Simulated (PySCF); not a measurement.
# C2H7BPSi (SMILES C=CB[P][SiH3]): levels of theory compared

We compute a comparison of 3 runs (UB3LYP/6-31G*, UB3LYP/pcseg-1, UCCSD(T)/6-31G*) of C2H7BPSi. The job is set up through a Python script.

Program for the calculation: PySCF 2.14.0.

**1. The system as given**

C2H7BPSi has 12 atoms, charge 0, and is taken as a doublet. SMILES: `C=CB[P][SiH3]`. The shape is that of a GFN2-xTB optimisation. This is one conformer, not always the lowest.

Bond lengths: C1–C2 1.332 Å, C2–B3 1.550 Å, B3–P4 1.845 Å, P4–Si5 2.224 Å, C1–H6 1.080 Å, C1–H7 1.079 Å, C2–H8 1.086 Å, B3–H9 1.175 Å, Si5–H10 1.466 Å, Si5–H11 1.462 Å, Si5–H12 1.466 Å. Some angles: C1–C2–B3 125.6°, C2–B3–P4 122.7°, B3–P4–Si5 103.1°, C1–C2–H8 117.0°, B3–C2–H8 117.3°, C2–C1–H6 121.4°, C2–C1–H7 122.9°, C2–B3–H9 118.8°, P4–B3–H9 118.4°, P4–Si5–H10 112.3°.

**2. Energy and gradient at UB3LYP/6-31G(d) (spherical functions) (run 1)**

Input file calc.py:

```python
from pyscf import gto, dft

mol = gto.M(
    atom=[
    ('C', (1.411880, 0.397120, 1.216000)),
    ('C', (0.366020, -0.381390, 1.487340)),
    ('B', (-1.100480, -0.099920, 1.072730)),
    ('P', (-1.541270, 0.984800, -0.353390)),
    ('Si', (-0.517740, 0.003260, -2.066890)),
    ('H', (1.299060, 1.316880, 0.661230)),
    ('H', (2.413310, 0.171930, 1.550180)),
    ('H', (0.554270, -1.271780, 2.079200)),
    ('H', (-1.968970, -0.531520, 1.735420)),
    ('H', (0.909450, -0.215380, -1.811340)),
    ('H', (-0.693490, 0.917780, -3.193530)),
    ('H', (-1.132040, -1.291770, -2.376950)),
],
    basis='6-31g*',
    spin=1,
    max_memory=1860,
    verbose=4,
)

mf = dft.UKS(mol, xc='b3lyp')
mf.conv_tol = 1e-10
mf.grids.level = 5
mf.kernel()
if not mf.converged:
    mf = mf.newton().run(mf.mo_coeff, mf.mo_occ)

etot = mf.e_tot
print('Final energy', etot)
grad = mf.nuc_grad_method().kernel()
mf.analyze()
```

Started as:

```
$ OMP_NUM_THREADS=1 python calc.py
```

What it wrote:

```text
PySCF version 2.14.0

[... 61 lines left out ...]
WARN: HOMO -0.227179162367205 >= LUMO -0.227179162367203
[... 77 lines left out ...]
Total Energy =                        -736.053519339284094
[... 2 lines left out ...]
Two-electron Energy =                  512.180588478973050
[... 5 lines left out ...]
MO #1   energy= -77.0493632902918  | -77.0456170555513  occ= 1 | 1
[... 3 lines left out ...]
MO #92  energy= 2.82091550745297   | 2.82220991704388   occ= 0 | 0
[... 123 lines left out ...]
Dipole moment(X, Y, Z, Debye):  1.44253, -0.77319,  0.04496
```

It took 52 s on 1 thread of Intel Xeon 6975P-C (Granite Rapids), shared host; peak memory 0.97 GiB.

**3. Energy and gradient at UB3LYP/pcseg-1 (run 2)**

Input file input.py:

```python
import pyscf.grad
from pyscf import gto, dft

system = gto.Mole()
system.atom = '''
C        1.411880       0.397120       1.216000
C        0.366020      -0.381390       1.487340
B       -1.100480      -0.099920       1.072730
P       -1.541270       0.984800      -0.353390
Si      -0.517740       0.003260      -2.066890
H        1.299060       1.316880       0.661230
H        2.413310       0.171930       1.550180
H        0.554270      -1.271780       2.079200
H       -1.968970      -0.531520       1.735420
H        0.909450      -0.215380      -1.811340
H       -0.693490       0.917780      -3.193530
H       -1.132040      -1.291770      -2.376950
'''
system.verbose = 3
system.charge = 0
system.spin = 1
system.basis = 'pcseg-1'
system.max_memory = 1860
system.build()

mf = dft.UKS(system)
mf.xc = 'b3lyp'
mf.conv_tol = 1e-10
mf.grids.level = 5
mf.kernel()
if not mf.converged:
    mf = mf.newton().run(mf.mo_coeff, mf.mo_occ)

e_tot = mf.e_tot
print('E(%s) = %.9f' % ('B3LYP', e_tot))
grad = mf.Gradients().kernel()
mf.analyze()
```

Started as:

```
$ OMP_NUM_THREADS=1 python input.py
```

What it wrote:

```text
converged SCF energy = -736.056469385626  <S^2> = 0.75335796  2S+1 = 2.0033551
[... 11 lines left out ...]
MO #1   energy= -77.0370644044779  | -77.0329109374031  occ= 1 | 1
MO #2   energy= -66.1131927119264  | -66.1132831754368  occ= 1 | 1
MO #3   energy= -10.1970468871992  | -10.1968125633802  occ= 1 | 1
[... 1 line left out ...]
MO #113 energy= 3.49588479051418   | 3.49668405223553   occ= 0 | 0
[... 24 lines left out ...]
Dipole moment(X, Y, Z, Debye):  1.38423, -0.74985, -0.16607
```

Run time: 73 s. Hardware: 1 thread of Intel Xeon 6975P-C (Granite Rapids), shared host; peak memory 1.2 GiB.

**4. A single-point energy at UCCSD(T)/6-31G(d) (spherical functions) (run 3)**

Input file start.xyz:

```xyz
12

C      1.411880     0.397120     1.216000
C      0.366020    -0.381390     1.487340
B     -1.100480    -0.099920     1.072730
P     -1.541270     0.984800    -0.353390
Si    -0.517740     0.003260    -2.066890
H      1.299060     1.316880     0.661230
H      2.413310     0.171930     1.550180
H      0.554270    -1.271780     2.079200
H     -1.968970    -0.531520     1.735420
H      0.909450    -0.215380    -1.811340
H     -0.693490     0.917780    -3.193530
H     -1.132040    -1.291770    -2.376950
```

Input file input.py:

```python
# C=CB[P][SiH3]
from pyscf import gto, cc

system = gto.M(
    atom='start.xyz',
    max_memory=1860,
    verbose=3,
    basis='6-31g*',
    charge=0,
    spin=1,
)

hf = system.UHF()
hf.conv_tol = 1e-10
hf.kernel()
if not hf.converged:
    hf = hf.newton().run(hf.mo_coeff, hf.mo_occ)

mycc = cc.CCSD(hf, frozen=13)
mycc.kernel()
e_t = mycc.ccsd_t()
etot = mycc.e_tot + e_t
print('Final energy', etot)
hf.analyze()
```

Started as:

```
$ OMP_NUM_THREADS=1 python input.py
```

What it wrote:

```text
converged SCF energy = -734.079520130163  <S^2> = 0.76117384  2S+1 = 2.0111428
E(UCCSD) = -734.6323284944724  E_corr = -0.552808364309431
UCCSD(T) correction = -0.0203137382266243
Final energy -734.652642232699
**** MO energy ****
                             alpha | beta                alpha | beta
MO #1   energy= -79.9027262004547  | -79.8961247319426  occ= 1 | 1
MO #2   energy= -68.7631773204362  | -68.7635604625291  occ= 1 | 1
MO #3   energy= -11.2481671255972  | -11.2486181306145  occ= 1 | 1
[... 88 lines of this table left out ...]
MO #92  energy= 3.18481202247106   | 3.18586942100934   occ= 0 | 0

To work with the spin densities directly, `use mulliken_meta_spin()` only printing them here.

 ** Mulliken spin pop alpha/beta on meta-lowdin orthogonal AOs **
 ** Mulliken Spin Density (per atom)  **
spin density of  0 C =     -0.02165
spin density of  1 C =      0.03858
spin density of  2 B =     -0.01587
spin density of  3 P =      0.97658
spin density of  4 Si =     -0.03437
spin density of  5 H =      0.00050
spin density of  6 H =      0.00063
spin density of  7 H =     -0.00003
spin density of  8 H =      0.01729
spin density of  9 H =      0.02240
spin density of  10 H =      0.00004
spin density of  11 H =      0.01588
 ** Mulliken pop alpha/beta on meta-lowdin orthogonal AOs **
 ** Mulliken atomic charges   ( Nelec_alpha | Nelec_beta ) **
charge of  0C =     -0.14232  (     3.06034      3.08198 )
charge of  1C =     -0.19977  (     3.11917      3.08060 )
charge of  2B =     -0.02410  (     2.50411      2.51999 )
[... 8 lines of this table left out ...]
charge of  11H =     -0.12377  (     0.56983      0.55395 )
Dipole moment(X, Y, Z, Debye):  1.53749, -0.94600,  0.10761
```

It took 100 s on 1 thread of Intel Xeon 6975P-C (Granite Rapids), shared host; peak memory 1.7 GiB.

**5. All runs side by side**

```tsv
run	level	task	integration grid	energy (Eh)	dipole moment (D) of the reference	HOMO energy (eV)	LUMO energy (eV)	wall time
1	UB3LYP/6-31G* (spherical functions)	gradient	5	-736.053519	1.64	-6.41	-3.63	52 s
2	UB3LYP/pcseg-1	gradient	5	-736.056469	1.58	-6.58	-3.82	73 s
3	UCCSD(T)/6-31G* (spherical functions)	energy	–	-734.652642	1.81	-9.30	0.56	100 s
```

**6. What came out**

| quantity | value |
| --- | --- |
| run 3: total energy | -734.65264 Eh |
| run 3: dipole moment (Hartree–Fock density) | 1.81 D |
| run 3: HOMO energy (Hartree–Fock orbitals) (highest over α and β) | -9.30 eV |
| run 3: LUMO energy (Hartree–Fock orbitals) (lowest over α and β) | 0.56 eV |
| run 3: correlation energy (13 core orbitals frozen) | -573.1 mEh |
| run 3: (T) correction | -20.31 mEh |
| run 3: ⟨S²⟩ of the reference determinant | 0.761 |
| run 3: T1 diagnostic | 0.017 |

All runs together took 3.7 min, the longest 100 s.
